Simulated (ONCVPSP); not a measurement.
**Pseudopotential generation for rubidium: ONCV, PBE**

Aim: build the potential from the settings below, then test how well it stands in for the atom: other configurations, scattering, ghost states and the plane-wave cutoff that it needs.

Program: ONCVPSP 4.0.1. Reference atom: PBE, scalar-relativistic, spherical and spin-unpolarised. All values are calculated.

### 1 The atom and the settings

Typed settings, in words:

* element: rubidium (Rb, Z = 37)
* type: optimised norm-conserving Vanderbilt (ONCV)
* frozen core: [Ar] 3d10
* valence charge: 9
* reference configuration: 4s2 4p6 5s1
* partial waves: 4s+5s: rc 2.30 bohr, ncon 4, nbas 8, qcut 4 1/bohr, 2 projectors; 4p: rc 1.70 bohr, ncon 3, nbas 6, qcut 4.1 1/bohr, 2 projectors, debl 2.5 Ha; d scattering state at 0.37 Ha: rc 2.15 bohr, ncon 3, nbas 7, qcut 4.7 1/bohr, 1 projector
* local potential: polynomial inside 1.65 bohr (lpopt 5, dvloc0 2 Ha)
* core correction: not asked for

The outer shells as boxes (Hund's rule for the drawing; the calculation is spin-unpolarised):

```
[Ar] core
3d [↑↓][↑↓][↑↓][↑↓][↑↓]
4s [↑↓]
4p [↑↓][↑↓][↑↓]
5s [↑ ]
```

The nodes and maxima of the atom's own shells, from an earlier all-electron run, set the scale for the radii.

All-electron outer shells of the reference configuration (PBE, scalar-relativistic, ld1.x):

| shell | level (eV) | outermost node (bohr) | outermost maximum (bohr) |
| --- | --- | --- | --- |
| 3d | -103.96 | – | 0.39 |
| 4s | -31.89 | 0.62 | 1.25 |
| 4p | -15.96 | 0.64 | 1.42 |
| 5s | -2.23 | 1.79 | 4.38 |
| 5p | -0.75 | 2.21 | 6.21 |

### 2 Generation

Input file Rb.dat:

```
# ATOM AND REFERENCE CONFIGURATION
# atsym  z   nc   nv     iexc    psfile
  Rb 37.00    6    3        4      upf
#
#   n    l    f
    1    0    2.00
    2    0    2.00
    2    1    6.00
    3    0    2.00
    3    1    6.00
    3    2   10.00
    4    0    2.00
    4    1    6.00
    5    0    1.00
#
# PSEUDOPOTENTIAL AND OPTIMIZATION
# lmax
    2
#
#   l,   rc,      ep,       ncon, nbas, qcut
    0    2.30    0.00    4    8    4.00
    1    1.70    0.00    3    6    4.10
    2    2.15    0.37    3    7    4.70
#
# LOCAL POTENTIAL
# lloc, lpopt,  rc(5),   dvloc0
    4    5    1.65    2.00
#
# VANDERBILT-KLEINMAN-BYLANDER PROJECTORs
# l, nproj, debl
    0    2    0.70
    1    2    2.50
    2    1    1.40
#
# MODEL CORE CHARGE
# icmod, fcfact, rcfact
    0    0.00    0.00
#
# LOG DERIVATIVE ANALYSIS
# epsh1, epsh2, depsh
   -3.00    5.00    0.02
#
# OUTPUT GRID
# rlmax, drl
    6.00    0.01
#
# TEST CONFIGURATIONS
# ncnf
    4
# nvcnf
#   n    l    f
    3
    4    0    2.00
    4    1    6.00
    5    0    0.00
#
    3
    4    0    2.00
    4    1    6.00
    5    0    0.50
#
    4
    4    0    2.00
    4    1    6.00
    5    0    0.00
    5    1    1.00
#
    3
    4    0    2.00
    4    1    5.00
    5    0    1.00
#
```

The run is started by

```bash
$ oncvpsp.x < Rb.dat > Rb.out
```

What the program wrote to Rb.out (without the consistency checks and plot data):

```text
ONCVPSP  (Optimized Norm-Conservinng Vanderbilt PSeudopotential)
scalar-relativistic version 4.0.1

#   n    l    f        energy (Ha)
    1    0    2.00    -5.5248264E+02
    2    0    2.00    -7.3801351E+01
    2    1    6.00    -6.5422763E+01
    3    0    2.00    -1.0951336E+01
    3    1    6.00    -8.2640281E+00
    3    2   10.00    -3.8205859E+00
    4    0    2.00    -1.1720689E+00
    4    1    6.00    -5.8667428E-01
    5    0    1.00    -8.2006474E-02

Reference configufation results
  iterations    26
  all-electron total energy (Ha)   -2.98119643D+03

Begin loop to  construct optimized pseudo wave functions
and semi-local pseudopoentials for all angular momenta

Calculating optimized projector #   1

 for l=   0

    Fraction of norm inside rc  0.932670
    Optimizing pswf for qcut=   3.99 a_B^-1,  ecut=   7.98 Ha
    Residual kinetic energy error=  1.40D-04 Ha

    Energy error per electron        Cutoff
         Ha          eV             Ha
         0.01000     0.27211        2.39
         0.00100     0.02721        5.78
         0.00010     0.00272       10.12
         0.00001     0.00027       32.08

Calculating optimized projector #   2

 for l=   0

    Fraction of norm inside rc  0.034008
    Optimizing pswf for qcut=   3.99 a_B^-1,  ecut=   7.98 Ha
    Residual kinetic energy error=  6.60D-05 Ha

    Energy error per electron        Cutoff
         Ha          eV             Ha
         0.01000     0.27211        1.56
         0.00100     0.02721        2.98
         0.00010     0.00272        7.44
         0.00001     0.00027       18.45

   Wellstate for l =  1  n =  6
     eigenvalue =   1.9133
     asymptotic potential =   2.4133
     half-point radius =  3.7802

Calculating optimized projector #   1

 for l=   1

    Fraction of norm inside rc  0.544631
    Optimizing pswf for qcut=   4.09 a_B^-1,  ecut=   8.36 Ha
    Residual kinetic energy error=  8.76D-04 Ha

    Energy error per electron        Cutoff
         Ha          eV             Ha
         0.01000     0.27211        4.70
         0.00100     0.02721        7.55
         0.00010     0.00272       37.75
         0.00001     0.00027       74.86

Calculating optimized projector #   2

 for l=   1

    Fraction of norm inside rc  0.088167
    Optimizing pswf for qcut=   4.09 a_B^-1,  ecut=   8.36 Ha
    Residual kinetic energy error=  1.62D-03 Ha

    Energy error per electron        Cutoff
         Ha          eV             Ha
         0.01000     0.27211        5.59
         0.00100     0.02721       11.08
         0.00010     0.00272       30.82
         0.00001     0.00027       48.30

   Wellstate for l =  2  n =  5
     eigenvalue =   0.3700
     asymptotic potential =   0.8700
     half-point radius =  7.3104

Calculating optimized projector #   1

 for l=   2

    Fraction of norm inside rc  0.196408
    Optimizing pswf for qcut=   4.69 a_B^-1,  ecut=  11.01 Ha
    Residual kinetic energy error=  4.52D-05 Ha

    Energy error per electron        Cutoff
         Ha          eV             Ha
         0.01000     0.27211        5.58
         0.00100     0.02721        8.17
         0.00010     0.00272       10.37
         0.00001     0.00027       25.24

Construct Vanderbilt / Kleinmman-Bylander projectors

B matrix Hermiticity error, ll=   0
   1   2    4.2988E-05

  Orthonormal projector coefficients  2.9649E+00  6.6143E-01

B matrix Hermiticity error, ll=   1
   1   2   -1.9449E-04

  Orthonormal projector coefficients -2.5746E+00  1.5827E+00

Pseudoatom total energy  -24.306261

Diagnostic tests using Vanderbilt-Kleinman-Bylander pseudopotentials
  1 or more projectors used as specified by nproj input data

   l    rcore       rmatch      e in        delta e   norm test  slope test

   0   2.3072861   2.3773403  -1.1720689   0.0000005   1.0000738   1.0000708
   0   2.3072861   2.3773403  -0.0820065   0.0000006   1.0000170   1.0000142

   1   1.7006088   1.7522430  -0.5866743   0.0000455   1.0001164   1.0002912
   1   1.7006088   1.7522430   1.9133257  -0.0000323   1.0000068   1.0000068

   2   2.1603477   2.2259406   0.3700000  -0.0000361   1.0000020   1.0000020

 Testing for bound ghosts
   n   l    E NL Schr. Eq   E Basis Diag.   E Cutoff

   1   0       -1.172068       -1.172068     49.59
   2   0       -0.082006       -0.028997     49.59

   2   1       -0.586629       -0.585022     53.18

 Testing for highly-localized positive-energy ghosts
       l    <radius>/rc     E Basis Diag.   E Cutoff

Test configuration 0

   n   l     f        eae           eps        diff
   1   0  2.0000 -552.48263653
   2   0  2.0000  -73.80135132
   2   1  6.0000  -65.42276314
   3   0  2.0000  -10.95133622
   3   1  6.0000   -8.26402806
   3   2 10.0000   -3.82058588
   4   0  2.0000   -1.17206890   -1.17206843    4.74D-07
   4   1  6.0000   -0.58667428   -0.58662882    4.55D-05
   5   0  1.0000   -0.08200647   -0.08200592    5.51D-07

    Total energies and differences
      AE_ref= -2.98119643D+03  AE_tst= -2.98119643D+03  dif=  0.00D+00
      PS_ref= -2.43062610D+01  PS_tst= -2.43062610D+01  dif= -1.07D-14
      PSP excitation error=  1.07D-14

Test configuration 1

   n   l     f        eae           eps        diff
   1   0  2.0000 -552.69541296
   2   0  2.0000  -74.01395381
   2   1  6.0000  -65.63535569
   3   0  2.0000  -11.16379316
   3   1  6.0000   -8.47646182
   3   2 10.0000   -4.03298005
   4   0  2.0000   -1.38291274   -1.38317116   -2.58D-04
   4   1  6.0000   -0.79564317   -0.79564017    2.99D-06

    Total energies and differences
      AE_ref= -2.98119643D+03  AE_tst= -2.98104379D+03  dif=  1.53D-01
      PS_ref= -2.43062610D+01  PS_tst= -2.41536115D+01  dif=  1.53D-01
      PSP excitation error= -1.02D-05

Test configuration 2

   n   l     f        eae           eps        diff
   1   0  2.0000 -552.58119750
   2   0  2.0000  -73.89984079
   2   1  6.0000  -65.52125044
   3   0  2.0000  -11.04976564
   3   1  6.0000   -8.36244902
   3   2 10.0000   -3.91899164
   4   0  2.0000   -1.26989415   -1.26999001   -9.59D-05
   4   1  6.0000   -0.68387366   -0.68384117    3.25D-05
   5   0  0.5000   -0.15144507   -0.15144767   -2.60D-06

    Total energies and differences
      AE_ref= -2.98119643D+03  AE_tst= -2.98113843D+03  dif=  5.80D-02
      PS_ref= -2.43062610D+01  PS_tst= -2.42482560D+01  dif=  5.80D-02
      PSP excitation error= -2.88D-06

Test configuration 3

   n   l     f        eae           eps        diff
   1   0  2.0000 -552.53605803
   2   0  2.0000  -73.85480499
   2   1  6.0000  -65.47618022
   3   0  2.0000  -11.00483281
   3   1  6.0000   -8.31750768
   3   2 10.0000   -3.87404476
   4   0  2.0000   -1.22503475   -1.22521064   -1.76D-04
   4   1  6.0000   -0.63853642   -0.63851257    2.38D-05
   5   1  1.0000   -0.04943380   -0.04943619   -2.39D-06

    Total energies and differences
      AE_ref= -2.98119643D+03  AE_tst= -2.98114058D+03  dif=  5.59D-02
      PS_ref= -2.43062610D+01  PS_tst= -2.42504099D+01  dif=  5.59D-02
      PSP excitation error=  6.57D-06

Test configuration 4

   n   l     f        eae           eps        diff
   1   0  2.0000 -552.95709456
   2   0  2.0000  -74.26964827
   2   1  6.0000  -65.89190292
   3   0  2.0000  -11.41407606
   3   1  6.0000   -8.72663289
   3   2 10.0000   -4.28259674
   4   0  2.0000   -1.58551016   -1.58785672   -2.35D-03
   4   1  5.0000   -0.97796556   -0.97784760    1.18D-04
   5   0  1.0000   -0.29663479   -0.29668556   -5.08D-05

    Total energies and differences
      AE_ref= -2.98119643D+03  AE_tst= -2.98041955D+03  dif=  7.77D-01
      PS_ref= -2.43062610D+01  PS_tst= -2.35292684D+01  dif=  7.77D-01
      PSP excitation error= -1.09D-04
```

Wall time 2.5 s (1 thread of AMD EPYC 9R45, shared host).

All-electron and pseudo partial waves u(r) = r·R(r), from the program's wave files:

```tsv
r (bohr)	4p AE	4p PS	4s AE	4s PS
0.115	0.2278	0.0132	0.3006	0.1187
0.230	-0.1550	0.0521	-0.1000	0.2350
0.345	-0.3927	0.1148	-0.4591	0.3465
0.460	-0.3457	0.1973	-0.4066	0.4513
0.575	-0.1414	0.2934	-0.1239	0.5477
0.690	0.1069	0.3955	0.2094	0.6337
0.805	0.3382	0.4959	0.4999	0.7070
0.920	0.5270	0.5889	0.7153	0.7654
1.035	0.6675	0.6707	0.8537	0.8072
1.150	0.7624	0.7388	0.9259	0.8315
1.265	0.8179	0.7908	0.9460	0.8387
1.380	0.8414	0.8233	0.9278	0.8298
1.495	0.8399	0.8330	0.8836	0.8065
1.610	0.8202	0.8193	0.8232	0.7703
1.725	0.7874	0.7873	0.7540	0.7230
1.840	0.7461	0.7461	0.6816	0.6666
1.955	0.6997	0.6996	0.6096	0.6042
2.070	0.6507	0.6506	0.5406	0.5394
2.185	0.6010	0.6010	0.4761	0.4760
2.300	0.5521	0.5520	0.4168	0.4168
2.415	0.5048	0.5048	0.3632	0.3632
2.530	0.4598	0.4598	0.3152	0.3152
2.645	0.4175	0.4175	0.2727	0.2726
2.760	0.3781	0.3781	0.2352	0.2351
2.875	0.3417	0.3417	0.2023	0.2023
2.990	0.3082	0.3082	0.1737	0.1737
```

### 3 Transferability, from the output's test configurations

The tests as a table, with energies relative to 4s2 4p6 5s1.

```tsv
valence configuration	charge	ΔE all-electron (eV)	error AE − PS (meV)
4s2 4p6 5s0	+1	4.154	-0.3
4s2 4p6 5s0.5	+0.5	1.578	-0.1
4s2 4p6 5s0 5p1	0	1.520	+0.2
4s2 4p5 5s1	+1	21.140	-3.0
```

### 4 Logarithmic derivatives

Taken from the files of the generation run. The phase is arctan(r·R′/R) of the radial function R, unwrapped, with energies in Ha. A pole is an energy at which the radial function vanishes at the test radius. The pseudo phase is shifted by a multiple of π to meet the all-electron one at the reference energy. Levels narrower than the energy grid can be missing from the poles. The last column is the largest difference on the grid between −0.5 and +0.5 Ha.

```tsv
channel	radius (bohr)	reference (Ha)	poles AE	poles PS	window around the reference with phases within 0.05 rad (Ha)	largest difference near zero (rad)
s	2.34	-0.08	-0.93, 3.46	-0.93, 3.21	below 3.6	0.000
p	1.72	-0.59	1.17	1.17	below 3.9	0.000
d	2.19	0.37	1.35	1.35	below 3.0	0.003
```

Phases (rad) along the scan:

```tsv
E (Ha)	d AE	d PS	p AE	p PS
-2.98	1.336	1.335	1.132	1.130
-2.54	1.310	1.309	1.036	1.033
-2.10	1.275	1.274	0.866	0.863
-1.66	1.222	1.221	0.517	0.514
-1.22	1.135	1.133	-0.178	-0.179
-0.78	0.958	0.955	-0.860	-0.860
-0.34	0.461	0.458	-1.200	-1.200
0.10	-0.684	-0.685	-1.371	-1.371
0.54	-1.260	-1.260	-1.473	-1.473
0.98	-1.469	-1.469	-1.545	-1.545
1.42	-1.587	-1.587	-1.602	-1.603
1.86	-1.686	-1.687	-1.655	-1.655
2.30	-1.810	-1.809	-1.708	-1.709
2.74	-2.060	-2.049	-1.771	-1.772
3.18	-2.957	-2.872	-1.854	-1.859
3.62	-4.105	-4.055	-1.984	-2.002
4.06	-4.415	-4.393	-2.228	-2.306
4.50	-4.535	-4.522	-2.780	-3.080
4.94	-4.601	-4.591	-3.623	-3.950
```

### 5 Plane-wave cutoff and ghosts

From the same output: the cutoffs (Ha) at which the residual kinetic energy of the hardest occupied pseudo-wave falls to 1 and 0.1 mHa per electron are 7.5 Ha and 38 Ha.

The program's own ghost test: no bound ghost flagged; no localised positive-energy state flagged.

Cutoff (Ha) at which the first wave of each channel reaches a given error (Ha per electron):

```tsv
error	s	p	d
1.0e-02	2.4	4.7	5.6
3.2e-03	3.1	5.6	6.9
1.0e-03	5.8	7.5	8.2
3.2e-04	7.1	28.7	9.2
1.0e-04	10.1	37.7	10.4
3.2e-05	26.5	52.8	12.1
1.0e-05	32.1	74.9	25.2
```

### 6 What came out

| quantity | value |
| --- | --- |
| cutoffs for 1 and 0.1 mHa per electron, occupied waves | 7.5 Ha and 38 Ha |
| bound ghosts | none found |
| GHOST(+) flags | none at low energy |
| largest test error (AE − PS) | -3.0 meV, for 4s2 4p5 5s1 |
| largest phase difference near zero energy, channels read | 0.003 rad |

What this shows: By total energies transferability is very good: the largest error is 3.0 meV on 21.1 eV, for 4s2 4p5 5s1. By its cutoff, 7.5 Ha for the looser tolerance, it is soft on the atom at that tolerance. The tighter tolerance needs 38 Ha, and converged work needs a cutoff nearer that. At the looser tolerance the 4p wave is the slowest; 4s needs 6 Ha. It is free of bound ghosts as far as tested. Near zero energy the phases of the channels with partial waves agree within 0.003 rad. All of this concerns the isolated atom, not yet a solid.
